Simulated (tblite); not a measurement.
# GFN1-xTB run of CH3BN2O (SMILES N#CB(N)O)

Aim: a geometry optimisation of CH3BN2O. The job is set up through a Python script.

The calculation is run with tblite 0.8.0.

29 further runs of the same task are left out: 29 set aside as unsound or not needed.

### 1 The system as given

The species is CH3BN2O (8 atoms), meant as a singlet with charge 0. As SMILES, `N#CB(N)O`. The shape is that of a GFN2-xTB optimisation. This is one conformer, not always the lowest. The run starts from this shape.

Bond lengths: N1–C2 1.147 Å, C2–B3 1.549 Å, B3–N4 1.393 Å, B3–O5 1.358 Å, N4–H6 1.003 Å, N4–H7 1.005 Å, O5–H8 0.955 Å. Angles: N1–C2–B3 178.1°, C2–B3–N4 118.9°, C2–B3–O5 122.2°, N4–B3–O5 119.0°, B3–N4–H6 124.5°, B3–N4–H7 121.4°, B3–O5–H8 116.2°, H6–N4–H7 114.1°.

### 2 A structure relaxation at GFN1-xTB

start.xyz

```xyz
8
start geometry
N      1.595710    -1.660530     1.236500
C      0.857860    -0.976300     0.685030
B     -0.167740    -0.092710    -0.067960
N      0.106510     1.263350    -0.233650
O     -1.323730    -0.596220    -0.571650
H      0.933570     1.720760     0.102950
H     -0.531570     1.871820    -0.715510
H     -1.470610    -1.530170    -0.435710
```

calc.py

```python
import json
import numpy as np
from tblite.interface import Calculator
from tblite.interface import symbols_to_numbers
from scipy.optimize import minimize

symbols = list(map(str, np.loadtxt("start.xyz", skiprows=2, usecols=0, dtype=str, ndmin=1)))
numbers = np.array(symbols_to_numbers(symbols))
positions = np.loadtxt("start.xyz", skiprows=2, usecols=(1, 2, 3), ndmin=2) / 0.529177210903

calc = Calculator("GFN1-xTB", numbers, positions, charge=0, uhf=0)
calc.set("verbosity", 0)
calc.set("accuracy", 0.01)
last, frames, energies, grads = [None], [], [], []

def fun(x):
    calc.update(x.reshape(-1, 3))
    last[0] = calc.singlepoint(last[0])
    return float(last[0].get('energy')), last[0].get('gradient').ravel()

def show(x):
    e, g = fun(x)
    frames.append(x.reshape(-1, 3).tolist())
    energies.append(e)
    grads.append(g.reshape(-1, 3).tolist())
    print(f"{len(energies) - 1:4d} {e:16.9f} {np.abs(g).max():12.3e} {np.linalg.norm(g):12.3e}")

print("step      energy/Eh       max grad     grad norm")
show(positions.ravel())
opt = minimize(fun, positions.ravel(), jac=True, method="BFGS", callback=show, options={"gtol": 3e-05, "maxiter": 500})
print("converged:", opt.success, "-", opt.message)
fun(opt.x)
sp = last[0]
final = opt.x.reshape(-1, 3)
print("final geometry (angstrom)")
for s, p in zip(symbols, final * 0.529177210903):
    print(f"{s:<2} {p[0]:12.6f} {p[1]:12.6f} {p[2]:12.6f}")
print(f"Total energy: {sp.get('energy') * 2625.4996:.8f} kJ/mol")
eps = np.atleast_2d(sp.get("orbital-energies")) * 27.211386
occ = np.atleast_2d(sp.get("orbital-occupations"))
filled = occ.sum(axis=0) if eps.shape[0] == 1 else occ[0]
homo = np.nonzero(filled > 0.5)[0].max()
print(f"HOMO {eps[0, homo]:.4f} eV")
if homo + 1 < eps.shape[1]:
    print(f"LUMO {eps[0, homo + 1]:.4f} eV, gap {eps[0, homo + 1] - eps[0, homo]:.4f} eV")
mu = sp.get("dipole") * 2.541746
print(f"Dipole moment: {np.linalg.norm(mu):.4f} D, components " + " ".join(f"{c:.4f}" for c in mu))
q = sp.get("charges")
print("Charges:", " ".join(f"{s}{i + 1}={c:+.4f}" for i, (s, c) in enumerate(zip(symbols, q))))
out = {k: np.asarray(sp.get(k)).tolist() for k in ("energy", "gradient", "charges", "dipole", "orbital-energies", "orbital-occupations")}
out.update(symbols=symbols, positions=(positions * 0.529177210903).tolist(), final=final.tolist(), frames=frames, step_energies=energies, grads=grads, success=bool(opt.success))
json.dump(out, open("results.json", "w"))
```

Command:

```bash
python calc.py
```

The log of the run:

```text
step      energy/Eh       max grad     grad norm
   0    -16.286714755    8.934e-03    2.152e-02
   1    -16.286768927    1.332e-02    2.668e-02
   2    -16.286859414    9.130e-03    1.742e-02
   3    -16.286942271    1.413e-03    3.386e-03
   4    -16.286952820    1.535e-03    3.116e-03
   5    -16.286967386    8.476e-04    1.466e-03
   6    -16.286970119    2.060e-04    5.194e-04
   7    -16.286970384    2.115e-04    4.388e-04
   8    -16.286970804    1.641e-04    3.347e-04
   9    -16.286971132    1.529e-04    3.404e-04
  10    -16.286971266    1.633e-04    3.381e-04
  11    -16.286971492    1.489e-04    3.262e-04
  12    -16.286971826    1.361e-04    3.410e-04
  13    -16.286972067    1.503e-04    3.552e-04
  14    -16.286972245    1.473e-04    3.299e-04
  15    -16.286972459    1.841e-04    3.266e-04
  16    -16.286972687    2.080e-04    3.842e-04
  17    -16.286973021    2.028e-04    4.613e-04
  18    -16.286973372    2.095e-04    4.253e-04
  19    -16.286973587    1.202e-04    2.428e-04
  20    -16.286973650    6.242e-05    1.192e-04
  21    -16.286973671    7.559e-05    1.102e-04
  22    -16.286973697    8.059e-05    1.358e-04
  23    -16.286973741    9.271e-05    1.692e-04
  24    -16.286973805    1.009e-04    1.812e-04
  25    -16.286973857    6.813e-05    1.406e-04
  26    -16.286973883    4.671e-05    1.025e-04
  27    -16.286973902    4.222e-05    1.036e-04
  28    -16.286973925    6.544e-05    1.262e-04
  29    -16.286973960    8.263e-05    1.425e-04
  30    -16.286973995    6.206e-05    1.170e-04
  31    -16.286974013    3.201e-05    7.276e-05
  32    -16.286974021    2.626e-05    6.010e-05
converged: True - Optimization terminated successfully.
final geometry (angstrom)
N      1.607016    -1.651106     1.240641
C      0.851931    -0.983779     0.682996
B     -0.161441    -0.089793    -0.065694
N      0.108983     1.270257    -0.234203
O     -1.327832    -0.597317    -0.573717
H      0.937894     1.716197     0.107032
H     -0.534120     1.869366    -0.716433
H     -1.482431    -1.533824    -0.440621
Total energy: -42761.44377655 kJ/mol
HOMO -11.9840 eV
LUMO -7.1522 eV, gap 4.8319 eV
Dipole moment: 2.6058 D, components -1.3896 1.8668 -1.1722
Charges: N1=-0.2903 C2=+0.1033 B3=+0.4475 N4=-0.4808 O5=-0.5691 H6=+0.2132 H7=+0.2256 H8=+0.3506
```

It took 1.2 s on 1 thread of Intel Xeon at 2.70GHz, shared host.

Step by step:

| step | energy from the first frame kept (eV) | largest force (eV/Å) |
| --- | --- | --- |
| 0 | 0.0000 | 0.6001 |
| 2 | -0.0039 | 0.6626 |
| 4 | -0.0065 | 0.0901 |
| 6 | -0.0069 | 0.0126 |
| 8 | -0.0070 | 0.0088 |
| 10 | -0.0070 | 0.0099 |
| 12 | -0.0070 | 0.0086 |
| 14 | -0.0070 | 0.0098 |
| 16 | -0.0070 | 0.0117 |
| 18 | -0.0070 | 0.0129 |
| 20 | -0.0070 | 0.0041 |
| 22 | -0.0070 | 0.0043 |
| 24 | -0.0070 | 0.0053 |
| 26 | -0.0071 | 0.0029 |
| 28 | -0.0071 | 0.0041 |
| 30 | -0.0071 | 0.0037 |
| 32 | -0.0071 | 0.0017 |

After the run. Bond lengths: N1–C2 1.152 Å, C2–B3 1.545 Å, B3–N4 1.397 Å, B3–O5 1.370 Å, N4–H6 1.001 Å, N4–H7 1.003 Å, O5–H8 0.958 Å. Angles: N1–C2–B3 179.9°, C2–B3–N4 119.7°, C2–B3–O5 121.6°, N4–B3–O5 118.7°, B3–N4–H6 123.6°, B3–N4–H7 121.0°, B3–O5–H8 116.6°, H6–N4–H7 115.4°.

### 3 Outcome

At GFN1-xTB:

```
               quantity         value
total energy at the end  -16.28697 Eh
          dipole moment        2.61 D
            HOMO energy     -11.98 eV
            LUMO energy      -7.15 eV
          HOMO–LUMO gap       4.83 eV
```

At the final geometry: Bond lengths: N1–C2 1.152 Å, C2–B3 1.545 Å, B3–N4 1.397 Å, B3–O5 1.370 Å, N4–H6 1.001 Å, N4–H7 1.003 Å, O5–H8 0.958 Å. Angles: N1–C2–B3 179.9°, C2–B3–N4 119.7°, C2–B3–O5 121.6°, N4–B3–O5 118.7°, B3–N4–H6 123.6°, B3–N4–H7 121.0°, B3–O5–H8 116.6°, H6–N4–H7 115.4°. The optimisation took 32 steps and changed the energy by -0.007 eV. Mulliken charges run from -0.57 on O5 to +0.45 on B3.
